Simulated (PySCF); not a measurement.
# C₇H₈FN: runs on many settings

Which settings matter for C₇H₈FN (`N#C[C@@]12CC[C@H](F)[C@@H]1C2`)?

Programs: PySCF 2.14.0, with density-fitted response routines of our own. Each step states its level of theory. These are calculated values for one molecule in the gas phase, unless marked as measured. Atoms count from 0, in the outputs and in this text.

### Step 1. Starting geometry

17 atoms, charge 0, multiplicity 1; geometry from: GFN2-xTB.

Bonds of the start (Å): N0–C1 1.15, C1–C2 1.42, C2–C3 1.52, C3–C4 1.53, C4–C5 1.54, C5–F6 1.38, C5–C7 1.51, C7–C8 1.50, C7–C2 1.51, C8–C2 1.51, C3–H9 1.09, C3–H10 1.09, C4–H11 1.09, C4–H12 1.09, C5–H13 1.10, C7–H14 1.08, C8–H15 1.08, C8–H16 1.08.

### Step 2. Spin-spin couplings: B97-D/3-21G

The job: settings as JSON, then the geometry in Å.

```
{"job": {"kind": "j", "xc": "B97-D", "basis": "3-21G"}, "charge": 0, "multiplicity": 1}
N      1.929940     2.727828    -1.042461
C      1.320516     1.867843    -0.594943
C      0.556260     0.810072    -0.040614
C     -0.960035     0.940443    -0.075007
C     -1.482004    -0.493756     0.062746
C     -0.367770    -1.407207    -0.469793
F     -0.350850    -2.599292     0.227874
C      0.921227    -0.639077    -0.283493
C      1.148912    -0.028778     1.063659
H     -1.259592     1.371708    -1.032672
H     -1.330371     1.589438     0.719583
H     -2.416152    -0.640778    -0.475619
H     -1.656950    -0.747281     1.108848
H     -0.513727    -1.681214    -1.521719
H      1.769434    -0.918395    -0.890984
H      2.170554     0.175389     1.347923
H      0.513608    -0.314914     1.886761
```

Level: B97-D/3-21G indirect spin-spin coupling, non-relativistic, gas phase.

Launch:

```console
$ OMP_NUM_THREADS=1 python probes_run.py task.json out
```

One launch serves the whole session: the jobs run in the order shown.

The program printed:

```text
coarse grid: 14712 points
cycle   1  E = -423.3147848534  dE =  1.060e+00  |g| = 6.750e-01  |ddm| = 4.543e+00
cycle   2  E = -422.9889969185  dE =  3.258e-01  |g| = 1.425e+00  |ddm| = 2.540e+00
cycle   3  E = -423.3730285428  dE = -3.840e-01  |g| = 3.923e-01  |ddm| = 1.886e+00
cycle   4  E = -423.4070048469  dE = -3.398e-02  |g| = 7.204e-02  |ddm| = 4.248e-01
cycle   5  E = -423.4079613227  dE = -9.565e-04  |g| = 2.795e-02  |ddm| = 1.140e-01
cycle   6  E = -423.4081212063  dE = -1.599e-04  |g| = 6.506e-03  |ddm| = 4.656e-02
cycle   7  E = -423.4081321456  dE = -1.094e-05  |g| = 9.749e-04  |ddm| = 1.181e-02
cycle   8  E = -423.4081323538  dE = -2.082e-07  |g| = 3.363e-04  |ddm| = 1.910e-03
final grid: 144032 points
cycle   9  E = -423.4651857933  dE = -4.605e-05  |g| = 3.114e-03  |ddm| = 3.440e-02
cycle  10  E = -423.4651829979  dE =  2.795e-06  |g| = 4.974e-03  |ddm| = 1.259e-02
cycle  11  E = -423.4651870299  dE = -4.032e-06  |g| = 1.589e-03  |ddm| = 7.821e-03
cycle  12  E = -423.4651875653  dE = -5.354e-07  |g| = 3.802e-04  |ddm| = 1.756e-03
cycle  13  E = -423.4651875927  dE = -2.737e-08  |g| = 1.131e-04  |ddm| = 4.336e-04
cycle  14  E = -423.4651875958  dE = -3.052e-09  |g| = 1.464e-05  |ddm| = 1.550e-04
cycle  15  E = -423.4651875958  dE = -4.718e-11  |g| = 4.700e-06  |ddm| = 2.494e-05
converged SCF energy = -423.4651875958

Indirect spin-spin couplings (Hz)
  i      j    bonds     total        FC       PSO       DSO        SD
  0 N    6 F    5     -0.230    -0.338    -0.203     0.092     0.218
  0 N    9 H    4      0.217     0.084     0.096     0.037         -
  0 N   10 H    4      0.214     0.104     0.026     0.084         -
  0 N   14 H    4      0.213     0.112     0.056     0.045         -
  0 N   15 H    4      0.233     0.121     0.070     0.042         -
  1 C    6 F    4      0.386     0.098     0.294    -0.207     0.201
  1 C    9 H    3      2.506     2.339    -0.103     0.270         -
  1 C   10 H    3      0.445     0.431    -0.015     0.029         -
  1 C   12 H    4     -0.331    -0.241     0.149    -0.238         -
  1 C   14 H    3      2.822     2.705    -0.056     0.174         -
  1 C   15 H    3      3.662     3.526    -0.083     0.219         -
  1 C   16 H    3      1.457     1.610     0.139    -0.292         -
  2 C    6 F    3      5.178     6.535    -0.795    -0.198    -0.365
  2 C    9 H    2     -4.209    -4.367    -0.000     0.158         -
  2 C   10 H    2     -4.026    -4.232     0.098     0.108         -
  2 C   11 H    3      5.265     5.422     0.145    -0.303         -
  2 C   12 H    3      0.183     0.178     0.021    -0.016         -
  2 C   13 H    3     -0.241    -0.192     0.045    -0.095         -
  2 C   14 H    2     -2.133    -2.128     0.091    -0.096         -
  2 C   15 H    2     -2.796    -2.781     0.053    -0.069         -
  2 C   16 H    2     -2.465    -2.513     0.090    -0.042         -
  3 C    6 F    3      0.003     1.078    -0.868    -0.237     0.031
  3 C    9 H    1    103.572   101.743     0.758     1.071         -
  3 C   10 H    1    103.562   101.771     0.744     1.048         -
  3 C   11 H    2     -1.987    -2.018     0.087    -0.057         -
  3 C   12 H    2     -3.917    -3.933     0.017    -0.001         -
  3 C   13 H    3      0.553     0.618     0.022    -0.086         -
  3 C   14 H    3      1.114     1.313     0.182    -0.381         -
  3 C   15 H    3      1.391     1.597     0.187    -0.393         -
  3 C   16 H    3      2.802     2.702    -0.047     0.147         -
  4 C    6 F    2     21.193    21.519    -1.154     0.081     0.747
  4 C    9 H    2     -3.729    -3.759     0.045    -0.016         -
  4 C   10 H    2     -2.392    -2.437     0.090    -0.044         -
  4 C   11 H    1    101.643    99.700     0.887     1.056         -
  4 C   12 H    1    102.490   100.503     0.844     1.143         -
  4 C   13 H    2     -0.251    -0.221    -0.024    -0.005         -
  4 C   14 H    3      3.331     3.575     0.170    -0.414         -
  4 C   15 H    4     -0.516    -0.322     0.173    -0.367         -
  4 C   16 H    4      0.187     0.026    -0.160     0.320         -
  5 C    6 F    1   -254.594  -285.213    16.312     1.166    13.141
  5 C    9 H    3      0.159     0.126     0.017     0.016         -
  5 C   10 H    3      4.418     4.573     0.151    -0.307         -
  5 C   11 H    2     -2.705    -2.652    -0.126     0.073         -
  5 C   12 H    2     -5.145    -5.279    -0.009     0.143         -
  5 C   13 H    1    115.934   114.610    -0.086     1.410         -
  5 C   14 H    2     -0.848    -0.733    -0.122     0.006         -
  5 C   15 H    3      1.994     2.195     0.147    -0.348         -
  5 C   16 H    3      3.143     3.094    -0.143     0.191         -
  6 F    7 C    2     20.467    19.706    -0.157     0.146     0.773
  6 F    8 C    3      2.327     2.822    -0.397     0.036    -0.133
  6 F    9 H    4     -0.229     0.488     0.560    -1.249    -0.028
  6 F   10 H    4     -0.444    -0.305     1.092    -1.108    -0.123
  6 F   11 H    3      0.207    -0.609     1.596    -0.641    -0.140
  6 F   12 H    3     12.480    11.702     0.512     0.796    -0.530
  6 F   13 H    2     43.619    40.467     6.759    -0.376    -3.231
  6 F   14 H    3     -0.326    -1.688     1.931    -0.494    -0.075
  6 F   15 H    4      0.561     0.989     0.557    -0.826    -0.158
  6 F   16 H    4      1.635     0.457     0.677     0.677    -0.176
  7 C    9 H    3      0.053     0.124     0.059    -0.129         -
  7 C   10 H    3      3.786     3.997     0.149    -0.360         -
  7 C   11 H    3      4.910     5.131     0.132    -0.353         -
  7 C   12 H    3      0.117     0.215    -0.021    -0.077         -
  7 C   13 H    2      0.746     0.753    -0.113     0.106         -
  7 C   14 H    1    121.927   120.085     0.548     1.294         -
  7 C   15 H    2     -2.515    -2.453     0.052    -0.114         -
  7 C   16 H    2     -2.513    -2.460     0.066    -0.119         -
  8 C    9 H    3      4.433     4.666     0.196    -0.430         -
  8 C   10 H    3      2.263     2.251     0.027    -0.015         -
  8 C   11 H    4     -0.318    -0.120     0.187    -0.385         -
  8 C   12 H    4      0.328     0.200    -0.082     0.209         -
  8 C   13 H    3      3.855     4.120     0.168    -0.433         -
  8 C   14 H    2     -1.735    -1.628     0.085    -0.192         -
  8 C   15 H    1    119.071   117.390     0.664     1.018         -
  8 C   16 H    1    118.599   116.883     0.618     1.099         -
  9 H   10 H    2    -12.778   -11.978     0.932    -1.731         -
  9 H   11 H    3      6.384     6.212    -0.297     0.469         -
  9 H   12 H    3      5.925     7.266     0.914    -2.255         -
  9 H   14 H    4     -0.815    -0.194     0.456    -1.078         -
  9 H   15 H    4     -0.403     0.553     0.841    -1.797         -
  9 H   16 H    4     -1.338    -0.455     0.745    -1.628         -
 10 H   11 H    3      0.054     0.717     0.440    -1.103         -
 10 H   12 H    3      6.338     6.098    -0.332     0.572         -
 10 H   13 H    4     -1.204    -0.271     0.805    -1.738         -
 10 H   14 H    4     -1.228    -0.164     0.936    -2.000         -
 10 H   15 H    4     -0.802    -0.147     0.455    -1.110         -
 10 H   16 H    4      0.171    -0.162    -0.382     0.715         -
 11 H   12 H    2    -13.624   -12.882     0.888    -1.630         -
 11 H   13 H    3      5.846     5.568    -0.291     0.569         -
 11 H   14 H    4     -0.871     0.081     0.746    -1.698         -
 11 H   15 H    5     -1.206    -0.227     0.802    -1.782         -
 11 H   16 H    5     -0.803    -0.182     0.516    -1.137         -
 12 H   13 H    3      3.644     5.031     0.901    -2.288         -
 12 H   14 H    4     -1.388    -0.311     0.806    -1.882         -
 12 H   15 H    5     -0.360     0.251     0.454    -1.065         -
 12 H   16 H    5      1.331    -0.220    -1.202     2.753         -
 13 H   14 H    3      3.827     3.655    -0.160     0.332         -
 13 H   15 H    4     -0.569     0.377     0.790    -1.736         -
 13 H   16 H    4     -1.571    -0.523     0.721    -1.769         -
 14 H   15 H    3      6.003     6.001    -0.015     0.017         -
 14 H   16 H    3      1.687     3.085     0.972    -2.370         -
 15 H   16 H    2     -9.397    -8.092     1.043    -2.348         -
```

It took 16 s on 1 thread of Arm Neoverse V1, shared host.

This basis has no tight s functions, so the Fermi-contact terms are rough.

Beyond four bonds or across contacts, the largest of 1 Hz or more: H12–H16 1.3 Hz, H11–H15 -1.2 Hz.

Couplings of 1 Hz or more over one to four bonds, nine at most for each number (isotopes 13C, 19F, 1H, 15N):

| pair | bonds | J (Hz) | Fermi contact (Hz) | dihedral (°) |
| --- | --- | --- | --- | --- |
| C5–F6 | 1 | -254.6 | -285.2 | – |
| C7–H14 | 1 | 121.9 | 120.1 | – |
| C8–H15 | 1 | 119.1 | 117.4 | – |
| C8–H16 | 1 | 118.6 | 116.9 | – |
| C5–H13 | 1 | 115.9 | 114.6 | – |
| C3–H9 | 1 | 103.6 | 101.7 | – |
| C3–H10 | 1 | 103.6 | 101.8 | – |
| C4–H12 | 1 | 102.5 | 100.5 | – |
| C4–H11 | 1 | 101.6 | 99.7 | – |
| F6–H13 | 2 | 43.6 | 40.5 | – |
| C4–F6 | 2 | 21.2 | 21.5 | – |
| F6–C7 | 2 | 20.5 | 19.7 | – |
| H11–H12 | 2 | -13.6 | -12.9 | – |
| H9–H10 | 2 | -12.8 | -12.0 | – |
| H15–H16 | 2 | -9.4 | -8.1 | – |
| C5–H12 | 2 | -5.1 | -5.3 | – |
| C2–H9 | 2 | -4.2 | -4.4 | – |
| C2–H10 | 2 | -4.0 | -4.2 | – |
| F6–H12 | 3 | 12.5 | 11.7 | 27 |
| H9–H11 | 3 | 6.4 | 6.2 | -30 |
| H10–H12 | 3 | 6.3 | 6.1 | -30 |
| H14–H15 | 3 | 6.0 | 6.0 | 4 |
| H9–H12 | 3 | 5.9 | 7.3 | -151 |
| H11–H13 | 3 | 5.8 | 5.6 | 27 |
| C2–H11 | 3 | 5.3 | 5.4 | -148 |
| C2–F6 | 3 | 5.2 | 6.5 | -136 |
| C7–H11 | 3 | 4.9 | 5.1 | 148 |
| F6–H16 | 4 | 1.6 | 0.5 | – |
| H13–H16 | 4 | -1.6 | -0.5 | – |
| H12–H14 | 4 | -1.4 | -0.3 | – |
| H9–H16 | 4 | -1.3 | -0.5 | – |
| H10–H14 | 4 | -1.2 | -0.2 | – |
| H10–H13 | 4 | -1.2 | -0.3 | – |

The spin-dipole term was solved for some atoms only; pairs without it lack that part.

The response was solved for the nuclei of F, H alone, so couplings that need other nuclei can be missing.

Quadrupole couplings from the field gradients of the same density:

| atom | isotope | eQq/h (MHz) | η |
| --- | --- | --- | --- |
| N0 | 14N | -3.265 | 0.18 |

### Step 3. NMR shieldings: OPBE/3-21G

Settings changed since step 2:

```diff
@@ -1,2 +1,2 @@
-{"job": {"kind": "j", "xc": "B97-D", "basis": "3-21G"}, "charge": 0, "multiplicity": 1}
+{"job": {"kind": "nmr", "xc": "OPBE", "basis": "3-21G", "pop": false}, "charge": 0, "multiplicity": 1}
 N      1.929940     2.727828    -1.042461
```

With the program's defaults for keys left out, this is: GIAO OPBE/3-21G NMR shielding, non-relativistic, gas phase.

The program printed:

```text
coarse grid: 14712 points
cycle   1  E = -423.4776282782  dE =  1.060e+00  |g| = 5.911e-01  |ddm| = 4.607e+00
cycle   2  E = -423.2226067721  dE =  2.550e-01  |g| = 1.259e+00  |ddm| = 2.269e+00
cycle   3  E = -423.5233471571  dE = -3.007e-01  |g| = 3.491e-01  |ddm| = 1.636e+00
cycle   4  E = -423.5503280504  dE = -2.698e-02  |g| = 5.685e-02  |ddm| = 3.757e-01
cycle   5  E = -423.5509185503  dE = -5.905e-04  |g| = 2.298e-02  |ddm| = 9.682e-02
cycle   6  E = -423.5510298463  dE = -1.113e-04  |g| = 5.475e-03  |ddm| = 4.011e-02
cycle   7  E = -423.5510374490  dE = -7.603e-06  |g| = 7.942e-04  |ddm| = 9.922e-03
final grid: 144032 points
cycle   8  E = -423.5876239576  dE = -2.063e-04  |g| = 1.544e-02  |ddm| = 5.436e-02
cycle   9  E = -423.5875336456  dE =  9.031e-05  |g| = 2.522e-02  |ddm| = 5.771e-02
cycle  10  E = -423.5876732345  dE = -1.396e-04  |g| = 7.093e-03  |ddm| = 4.073e-02
cycle  11  E = -423.5876829112  dE = -9.677e-06  |g| = 2.309e-03  |ddm| = 8.381e-03
cycle  12  E = -423.5876840256  dE = -1.114e-06  |g| = 2.858e-04  |ddm| = 2.408e-03
cycle  13  E = -423.5876840413  dE = -1.573e-08  |g| = 7.739e-05  |ddm| = 5.116e-04
cycle  14  E = -423.5876840429  dE = -1.565e-09  |g| = 1.433e-05  |ddm| = 1.395e-04
cycle  15  E = -423.5876840429  dE = -5.230e-11  |g| = 5.610e-06  |ddm| = 2.861e-05
converged SCF energy = -423.5876840429

GIAO shielding tensors (ppm)
atom      isotropic    diamagn.    paramagn.     s11        s22        s33       span
  0 N       37.952     345.692    -307.740   -103.629    -91.108    308.594    412.223
  1 C      104.572     247.618    -143.046      8.891     11.827    292.999    284.107
  2 C      191.790     241.401     -49.612    162.096    180.735    232.538     70.442
  3 C      179.798     235.538     -55.740    154.266    182.746    202.383     48.117
  4 C      180.654     241.655     -61.001    154.607    184.945    202.409     47.802
  5 C      122.308     235.376    -113.069     84.367    115.765    166.791     82.424
  6 F      403.424     461.747     -58.323    373.743    401.205    435.325     61.582
  7 C      179.165     243.432     -64.267    141.307    182.748    213.440     72.134
  8 C      192.349     246.938     -54.589    172.441    196.729    207.878     35.437
  9 H       30.940      28.397       2.543     25.169     29.722     37.929     12.759
 10 H       30.839      27.748       3.091     25.702     28.509     38.306     12.604
 11 H       31.036      29.675       1.360     25.999     28.497     38.611     12.612
 12 H       31.301      27.992       3.310     27.531     28.221     38.152     10.621
 13 H       27.417      27.852      -0.435     23.910     26.285     32.057      8.147
 14 H       31.083      30.736       0.347     25.166     28.292     39.791     14.625
 15 H       31.556      31.216       0.340     26.163     27.390     41.114     14.952
 16 H       31.366      27.641       3.725     25.244     30.095     38.760     13.516
```

It took 16 s on 1 thread of Arm Neoverse V1, shared host.

Shifts follow as δ = σ(reference) − σ, with reference shieldings (ppm) from runs at the same level and on the same kind of geometry: ¹H TMS 33.24, ¹³C TMS 209.3, ¹⁹F CFCl3 167.3, ¹⁵N NH3 266.7. The references are single molecules in the gas phase, so shifts against H2O, NH3, PH3, H3PO4 or CFCl3 are not on the usual liquid scales and can be off by tens of ppm.

| atoms | environment | σ (ppm) | δ (ppm) |
| --- | --- | --- | --- |
| C1 | nitrile carbon | 104.6 | 104.7 |
| C5 | sp3 CH bonded to F | 122.3 | 87.0 |
| C7 | three-membered-ring carbon | 179.2 | 30.1 |
| C3 | sp3 CH2 in a ring | 179.8 | 29.5 |
| C4 | sp3 CH2 in a ring | 180.7 | 28.6 |
| C2 | three-membered-ring carbon | 191.8 | 17.5 |
| C8 | three-membered-ring carbon | 192.3 | 16.9 |
| H13 | hydrogen on an sp3 CH bonded to F | 27.42 | 5.82 |
| H10 | hydrogen on an sp3 CH2 in a ring | 30.84 | 2.40 |
| H9 | hydrogen on an sp3 CH2 in a ring | 30.94 | 2.30 |
| H11 | hydrogen on an sp3 CH2 in a ring | 31.04 | 2.20 |
| H14 | hydrogen on a three-membered-ring carbon | 31.08 | 2.16 |
| H12 | hydrogen on an sp3 CH2 in a ring | 31.30 | 1.94 |
| H16 | hydrogen on a three-membered-ring carbon | 31.37 | 1.87 |
| H15 | hydrogen on a three-membered-ring carbon | 31.56 | 1.68 |
| N0 | nitrile nitrogen | 38.0 | 228.7 |
| F6 | fluorine on an sp3 carbon | 403.4 | -236.2 |

Ring of atoms C2, C3, C4, C5, C7: NICS(0) -11.1, NICS(1) -6.2, NICS(1)zz -3.7 ppm (means of both faces; NICS(1) differs between them: -4.7 and -7.6). The ring holds saturated atoms, so no π current runs round it: these values come from its σ bonds, any local π bonds and neighbouring rings, and say nothing of aromaticity.

Ring of atoms C2, C7, C8: NICS(0) -43.7, NICS(1) -10.1, NICS(1)zz -25.2 ppm (means of both faces). The ring holds saturated atoms, so no π current runs round it: these values come from its σ bonds, any local π bonds and neighbouring rings, and say nothing of aromaticity.

In rings of three or four atoms NICS is ruled by the nearby σ bonds, so it says little on aromaticity.

[end of part 1 of 2]
